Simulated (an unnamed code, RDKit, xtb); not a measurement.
# C3H10BOP: ranking a sample of isomers, part 2 of 2

Which of a sample of isomers of C3H10BOP is the most stable in the gas at 298.15 K, and what are its properties? The sample is small against all isomers, and the most stable one of this formula need not be in it.

xtb, the unnamed code and PySCF; isolated molecules. Earlier steps stand in the parts before.

### Step 8. Are they minima? Harmonic frequencies

The lowest few in one piece go on as finalists. In this search the thermal terms come from GFN2-xTB at its own nearest minimum. The first, c253c:

File start.xyz:

```xyz
16
c253c
C      0.315584     1.489282    -0.386929
C     -1.064859     1.156267     0.151656
C     -3.243133    -0.625221    -2.510580
B     -2.241273    -0.447872    -1.308931
O     -1.956126     0.809644    -0.900477
P     -1.553217    -2.018632    -0.365226
H      0.772899     0.611911    -0.870168
H      0.977354     1.816879     0.430365
H      0.253908     2.298692    -1.130500
H     -1.500750     2.031811     0.659009
H     -1.012886     0.340287     0.894510
H     -3.799984     0.300240    -2.725816
H     -3.959192    -1.446515    -2.340591
H     -2.675472    -0.899018    -3.418894
H     -1.506139    -2.880316    -1.498800
H     -0.162459    -1.702075    -0.379840
```

Started as:

```sh
xtb start.xyz --gfn 2 --ohess tight
```

Log, shortened:

```text
* xtb version 6.7.1
[...]
          :  # basis functions                  40          :
[...]
          :  # electrons                        36          :
[...]
          :  Hamiltonian                  GFN2-xTB          :
[...]
          :  net charge                          0          :
          :  unpaired electrons                  0          :
[...]
   *** convergence criteria satisfied after 11 iterations ***
[...]
   *** GEOMETRY OPTIMIZATION CONVERGED AFTER 18 ITERATIONS ***
[...]
   *** convergence criteria satisfied after 3 iterations ***
[...]
         ::                     SUMMARY                     ::
         :::::::::::::::::::::::::::::::::::::::::::::::::::::
         :: total energy             -19.367129701630 Eh    ::
         :: gradient norm              0.000143053996 Eh/a0 ::
         :: HOMO-LUMO gap              4.336626055359 eV    ::
         ::.................................................::
         :: SCC energy               -19.578406540024 Eh    ::
         :: -> isotropic ES            0.042538923645 Eh    ::
         :: -> anisotropic ES          0.003047185814 Eh    ::
         :: -> anisotropic XC          0.006892413301 Eh    ::
         :: -> dispersion             -0.009312615903 Eh    ::
         :: repulsion energy           0.211276838394 Eh    ::
         :: add. restraining           0.000000000000 Eh    ::
         :: total charge               0.000000000000 e     ::
         :::::::::::::::::::::::::::::::::::::::::::::::::::::
[...]
        18        2.0000           -0.3668431              -9.9823 (HOMO)
        19                         -0.2074741              -5.6457 (LUMO)
[...]
molecular dipole:
                 x           y           z       tot (Debye)
 q only:        0.360       0.535      -0.022
   full:        0.407       0.647      -0.253       2.046
molecular quadrupole (traceless):
[...]
          | TOTAL ENERGY              -19.367129701728 Eh   |
          | TOTAL ENTHALPY            -19.229437113304 Eh   |
          | TOTAL FREE ENERGY         -19.273543960099 Eh   |
          | GRADIENT NORM               0.000142897488 Eh/α |
[...]
```

### Step 9. Thermal terms of the finalists

As xtb prints them, at 298.15 K, with its own treatment of low modes:

```
label    SMILES     spin  lowest mode (cm⁻¹)  zero-point (kcal/mol)  G − E (kcal/mol)
c253c  CCOB(C)P  singlet                  56                   80.0              58.7
c996d  CCB(P)OC  singlet                  49                   80.3              59.0
c716d  CC(C)OBP  singlet                  44                   79.6              58.5
```

### Step 10. The final energy

Single points at CCSD(T)/def2-SVP + MP2/def2-TZVPP - MP2/def2-SVP on the refined geometries decide the order.

c253c, CCSD(T)/def2-SVP:

File input.yaml:

```yaml
crystal:
  periodic: [false, false, false]
  atoms:
    - {symbol: C, position_ang: [0.315584, 1.489282, -0.386929]}
    - {symbol: C, position_ang: [-1.064859, 1.156267, 0.151656]}
    - {symbol: C, position_ang: [-3.243133, -0.625221, -2.510580]}
    - {symbol: B, position_ang: [-2.241273, -0.447872, -1.308931]}
    - {symbol: O, position_ang: [-1.956126, 0.809644, -0.900477]}
    - {symbol: P, position_ang: [-1.553217, -2.018632, -0.365226]}
    - {symbol: H, position_ang: [0.772899, 0.611911, -0.870168]}
    - {symbol: H, position_ang: [0.977354, 1.816879, 0.430365]}
    - {symbol: H, position_ang: [0.253908, 2.298692, -1.130500]}
    - {symbol: H, position_ang: [-1.500750, 2.031811, 0.659009]}
    - {symbol: H, position_ang: [-1.012886, 0.340287, 0.894510]}
    - {symbol: H, position_ang: [-3.799984, 0.300240, -2.725816]}
    - {symbol: H, position_ang: [-3.959192, -1.446515, -2.340591]}
    - {symbol: H, position_ang: [-2.675472, -0.899018, -3.418894]}
    - {symbol: H, position_ang: [-1.506139, -2.880316, -1.498800]}
    - {symbol: H, position_ang: [-0.162459, -1.702075, -0.379840]}
basis:
  gaussian: {orbitals: def2-SVP}
correlation: {method: ccsd_t, frozen_orbitals: {B: 1, H: 0, C: 1, P: 5, O: 1}}
```

Started as:

```sh
dft run input.yaml --threads 4 --pin off --max-ram 7830MiB --events-out events.jsonl --progress --plain --runs-dir runs
```

Log, shortened:

```text
Warning: RAYON_NUM_THREADS=4 ignored (pool sized by the plan → 4); use --threads N
Functional definition: HF
  name "HF"
[...]
1392 factors; integrals over basis functions are off by at most 1.4e-3 eV
[...]
mean field -15224.68474582 eV, -559.4968447469 hartree, gradient 7.3e-7 eV, S^2 0.000000; 0 other end points of the search recorded, 0 dependent functions left out
10 core orbitals not correlated: weight in the atoms' cores, before any rotation towards them, 1.000 or more for the frozen orbitals, at most 0.000 for the correlated occupied ones
reference -15224.68474582 eV, -559.4968447469 hartree; 18, 18 occupied and 110, 110 virtual orbitals, 1392 factors
second order -22.36635975 eV of doubles, -0.00000000 eV of singles
cycle   1  -23.66476470 eV  change    -1.3e0 eV  update   1.1e-1
[...]
cycle   9  -24.45324999 eV  change   -2.4e-5 eV  update   2.4e-5
perturbative correction -0.72799511 eV, -0.0267533270 hartree
Total energy: -15249.86599092 eV, -560.4222384359 hartree
```

Wall time 20 s (4 threads of Arm Neoverse V1, shared host); peak memory 1.1 GiB.

### Step 11. c253c at MP2/def2-TZVPP

Changes to input.yaml since step 10:

```diff
@@ -20,3 +20,6 @@
 basis:
-  gaussian: {orbitals: def2-SVP}
-correlation: {method: ccsd_t, frozen_orbitals: {B: 1, H: 0, C: 1, P: 5, O: 1}}
+  gaussian:
+    orbitals: def2-TZVPP
+correlation:
+  method: mp2
+  frozen_orbitals: {B: 1, H: 0, C: 1, P: 5, O: 1}
```

Started as:

```sh
dft run input.yaml --threads 4 --pin off --max-ram 7830MiB --events-out events.jsonl --progress --plain --runs-dir runs
```

Log:

```text
Warning: RAYON_NUM_THREADS=4 ignored (pool sized by the plan → 4); use --threads N
Functional definition: HF
  name "HF"
  exchange = exact_x
  correlation = 0
1971 factors; integrals over basis functions are off by at most 1.0e-3 eV
mean field evaluation 1: about -15229.2751 eV, gradient 4.3e1 eV
mean field evaluation 2: about -15229.6078 eV, gradient 4.3e1 eV
mean field evaluation 4: about -15234.4629 eV, gradient 5.7e0 eV
mean field evaluation 8: about -15234.5713 eV, gradient 4.0e-1 eV
mean field -15234.57228844 eV, -559.8602052364 hartree, gradient 2.0e-6 eV, S^2 0.000000; 0 other end points of the search recorded, 0 dependent functions left out
10 core orbitals not correlated: weight in the atoms' cores, before any rotation towards them, 1.000 or more for the frozen orbitals, at most 0.000 for the correlated occupied ones
reference -15234.57228844 eV, -559.8602052364 hartree; 18, 18 occupied and 309, 309 virtual orbitals, 1971 factors
second order -27.77882263 eV of doubles, -0.00000000 eV of singles
Total energy: -15262.35111108 eV, -560.8810581389 hartree
```

Wall time 7.5 s (4 threads of Arm Neoverse V1, shared host); peak memory 1.1 GiB.

### Step 12. c996d at CCSD(T)/def2-SVP

File input.yaml:

```yaml
crystal:
  periodic: [false, false, false]
  atoms:
    - symbol: C
      position_ang: [-0.162913, 2.467363, 0.829704]
    - symbol: C
      position_ang: [0.146416, 1.482950, 1.974566]
    - symbol: C
      position_ang: [1.412839, -1.907790, 0.626074]
    - symbol: B
      position_ang: [0.108296, -0.013979, 1.474814]
    - symbol: O
      position_ang: [1.281787, -0.589084, 1.119180]
    - symbol: P
      position_ang: [-1.559725, -1.024502, 1.464650]
    - symbol: H
      position_ang: [-1.161178, 2.284632, 0.398653]
    - symbol: H
      position_ang: [-0.138766, 3.513626, 1.174894]
    - symbol: H
      position_ang: [0.570007, 2.372039, 0.011996]
    - symbol: H
      position_ang: [-0.581523, 1.636976, 2.790836]
    - symbol: H
      position_ang: [1.146903, 1.700050, 2.387680]
    - symbol: H
      position_ang: [-2.420837, 0.067848, 1.158715]
    - symbol: H
      position_ang: [-1.500800, -1.538982, 0.135081]
    - symbol: H
      position_ang: [2.477331, -2.181729, 0.652925]
    - symbol: H
      position_ang: [1.056811, -1.976360, -0.415615]
    - symbol: H
      position_ang: [0.845184, -2.628375, 1.239932]
basis:
  gaussian: {orbitals: def2-SVP}
total_charge: 0
correlation: {method: ccsd_t, frozen_orbitals: {B: 1, H: 0, C: 1, P: 5, O: 1}}
```

Started as:

```sh
dft run input.yaml --threads 4 --pin off --max-ram 7830MiB --events-out events.jsonl --progress --plain --runs-dir runs
```

Log, shortened:

```text
Warning: RAYON_NUM_THREADS=4 ignored (pool sized by the plan → 4); use --threads N
Functional definition: HF
  name "HF"
[...]
1393 factors; integrals over basis functions are off by at most 1.1e-3 eV
[...]
mean field -15224.44227947 eV, -559.4879342730 hartree, gradient 9.3e-7 eV, S^2 0.000000; 0 other end points of the search recorded, 0 dependent functions left out
10 core orbitals not correlated: weight in the atoms' cores, before any rotation towards them, 1.000 or more for the frozen orbitals, at most 0.000 for the correlated occupied ones
reference -15224.44227947 eV, -559.4879342730 hartree; 18, 18 occupied and 110, 110 virtual orbitals, 1393 factors
second order -22.37024748 eV of doubles, -0.00000000 eV of singles
cycle   1  -23.67037135 eV  change    -1.3e0 eV  update   1.1e-1
[...]
cycle   9  -24.46230938 eV  change   -2.4e-5 eV  update   2.7e-5
perturbative correction -0.72749445 eV, -0.0267349280 hartree
Total energy: -15249.63208331 eV, -560.4136424897 hartree
```

Wall time 21 s (4 threads of Arm Neoverse V1, shared host); peak memory 1.1 GiB.

### Step 13. Free energies and the winner

Energies in kcal/mol from c253c; G adds the thermal terms to the CCSD(T)/def2-SVP + MP2/def2-TZVPP - MP2/def2-SVP energy. The columns left of the relaxed level are at the tight-binding geometries.

```
label    SMILES     spin  GFN2-xTB  HF/STO-3G  r2SCAN-D4/def2-SVP  B3LYP-D3(BJ)/def2-SVP  HF/def2-SVP  MP2/def2-SVP  CCSD(T)/def2-SVP + MP2/def2-TZVPP - MP2/def2-SVP    G  share at equilibrium     T1
c253c  CCOB(C)P  singlet       0.0        0.0                 0.0                    0.0          0.0           0.0                                               0.0  0.0               100.0 %  0.013
c996d  CCB(P)OC  singlet       4.7        4.9                 6.7                    5.8          5.6           5.5                                               5.5  5.8               < 0.1 %  0.013
c716d  CC(C)OBP  singlet      -6.1        4.3                 8.4                    7.6          5.9           6.2                                               7.0  6.7               < 0.1 %  0.013
```

Lowest found: c253c, `CCOB(C)P`, a singlet. Bond lengths: C1–C2 1.519 Å, C3–B4 1.575 Å, C2–O5 1.422 Å, B4–O5 1.353 Å, B4–P6 1.957 Å, C1–H7 1.101 Å, C1–H8 1.101 Å, C1–H9 1.101 Å, C2–H10 1.102 Å, C2–H11 1.105 Å, C3–H12 1.101 Å, C3–H13 1.103 Å, C3–H14 1.106 Å, P6–H15 1.425 Å, P6–H16 1.426 Å. Some angles: C1–C2–O5 111.1°, C3–B4–O5 118.0°, C3–B4–P6 120.1°, O5–B4–P6 121.8°, C2–O5–B4 125.6°, C1–C2–H10 110.4°, C1–C2–H11 111.0°, O5–C2–H10 106.6°, O5–C2–H11 110.3°, C2–C1–H7 111.0°.

```xyz
16

C     0.3156    1.4893   -0.3869
C    -1.0649    1.1563    0.1517
C    -3.2431   -0.6252   -2.5106
B    -2.2413   -0.4479   -1.3089
O    -1.9561    0.8096   -0.9005
P    -1.5532   -2.0186   -0.3652
H     0.7729    0.6119   -0.8702
H     0.9774    1.8169    0.4304
H     0.2539    2.2987   -1.1305
H    -1.5008    2.0318    0.6590
H    -1.0129    0.3403    0.8945
H    -3.8000    0.3002   -2.7258
H    -3.9592   -1.4465   -2.3406
H    -2.6755   -0.8990   -3.4189
H    -1.5061   -2.8803   -1.4988
H    -0.1625   -1.7021   -0.3798
```

### Step 14. Results

What follows sums up all 2 parts.

```
                                 quantity                                                                                value
                   lowest structure found                                                                    CCOB(C)P, singlet
                            next finalist                                          CCB(P)OC, singlet, 5.8 kcal/mol higher in G
share at equilibrium, among the finalists                                                                              100.0 %
                                   funnel  21 starts, 18 minima at GFN2-xTB, 10 screening runs, 1 rescued, 3 relaxed, 3 ranked
```

**Reading.** The search ends on `CCOB(C)P`. Among the finalists first place is clear (5.8 kcal/mol); structures outside the list aren't covered. HF/STO-3G, r2SCAN-D4/def2-SVP, B3LYP-D3(BJ)/def2-SVP, HF/def2-SVP and MP2/def2-SVP already put its bonding pattern lowest among the structures in one piece; GFN2-xTB favours the singlet CC(C)OBP (c716a, not a finalist). 4 minima inside the window were never screened. The search is not exhaustive (a finite list of starts, one conformer a finalist), so a lower isomer can't be ruled out. Only 6 drawn patterns were tried, so whole families of isomers are missing, and the result ranks this sample alone. The lowest isomer need not be the one that is made and kept in a bottle, which depends on barriers.
